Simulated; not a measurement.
# Sb2Au: from the start to rest

The start is Sb2Au, a known structure type filled with other elements, at an estimated volume. Where does it settle when we relax the atoms in a fixed cell, and what is it like there?

All numbers below are computed with an electronic-structure code (DFT, r2SCAN, with U_eff = 3.35 eV on Au d, no spin polarisation, plane waves, PAW).

### 1 The cell

It takes space group Pa-3 (No. 205, cubic). The conventional cell has a = 6.531 Å, b = 6.531 Å, c = 6.531 Å, α = 90.00°, β = 90.00°, γ = 90.00°. Au (site symmetry -3) is surrounded by 6 Sb at 2.73 Å. Sb (site symmetry 3) is surrounded by 1 Sb at 2.60 Å and 3 Au at 2.73 Å.

The coordinates stand in the input below.

It starts from an earlier solution of the starting cell (checkpoint.read).

### 2 The walk to rest

input.yaml

```yaml
crystal:
  lattice:
    - [6.530927, 0.0, 0.0]
    - [0.0, 6.530927, 0.0]
    - [0.0, 0.0, 6.530927]
  atoms:
    - { symbol: Au, position: [0.0, 0.0, 0.0] }
    - { symbol: Au, position: [0.5, 0.0, 0.5] }
    - { symbol: Au, position: [0.5, 0.5, 0.0] }
    - { symbol: Au, position: [0.0, 0.5, 0.5] }
    - { symbol: Sb, position: [0.385, 0.385, 0.385] }
    - { symbol: Sb, position: [0.115, 0.615, 0.885] }
    - { symbol: Sb, position: [0.885, 0.115, 0.615] }
    - { symbol: Sb, position: [0.615, 0.885, 0.115] }
    - { symbol: Sb, position: [0.615, 0.615, 0.615] }
    - { symbol: Sb, position: [0.885, 0.385, 0.115] }
    - { symbol: Sb, position: [0.115, 0.885, 0.385] }
    - { symbol: Sb, position: [0.385, 0.115, 0.885] }
  symmetry: { tolerance: 0.0003 }
kpoints:
  mp_grid: { grid: [4, 4, 4], shift: [0, 0, 0] }
magnetization:
  spin_polarized: false
scf:
  occupations: { method: cold, width: 0.0573 }
  lower_state_search: "off"
hamiltonian:
  pseudopotentials: { kind: paw }
  xc: r2scan
  hubbard:
    projectors: all-electron-ortho-atomic
    sites: [{ species: Au, l: d, u_eff: 3.35 }]
basis:
  ecutwfc: 500
  fft_grid_basis: typed
relax:
  max_steps: 40
  f_tol: 0.03
output:
  forces: true
  stress: true
  eigenvalues: true
  bader: true
  populations: true
  elf: true
  write_potential: true
  volumetric_format: npy
  dos:
    e_range: [-12, 8]
    de: 0.05
    projected: { site_lists: { Au: [Au], Sb: [Sb] } }
  write_density: true
checkpoint:
  read: saved_state
```

Run with:

```
$ dft run input.yaml --threads 2 --pin off --max-ram 3584MiB --backend cpu --events-out ev --progress --plain --runs-dir out
```

**Question.** What will these runs give? Wanted: moves; energy gained; largest move; pressure left in the fixed cell; character; Bader charges.

As calculated:

| quantity | value |
| --- | --- |
| moves | 2 |
| energy gained | 59.3 meV/atom |
| largest move | 0.10 Å (Sb) |
| space group (0.01 Å), before / after | Pa-3 / Pa-3 |
| pressure left in the fixed cell | 10.6 GPa |
| character | metal |
| density of states, mean within 0.25 eV of the Fermi level | 6.2 per eV per cell |
| Bader charges | Au -0.79, Sb +0.40 e |

In words: In the fixed cell the largest move of an atom is 0.10 Å; the energy fell by 59.3 meV per atom. The fixed cell still holds a mean pressure of 10.6 GPa, so it would expand if let free. The run held to 24 symmetry operations, so a lower structure without them is not ruled out. Bands cross the Fermi level: a metal; within 0.25 eV of the Fermi level the density of states averages 6.2 per eV per cell, mostly Sb p (72 %). By Bader's partition Sb gives up most (+0.40 e) and Au takes most (-0.79 e).

Caveats: a Hubbard term without moments, so a magnetic state may lie lower; the SCF threshold is loose for a stress.

Time and hardware: the run behind this (12 atoms in its input) needed 2.6 min of wall time on 2 threads of Arm Neoverse V2. The host was shared, so the time is rough. The program was a development build.
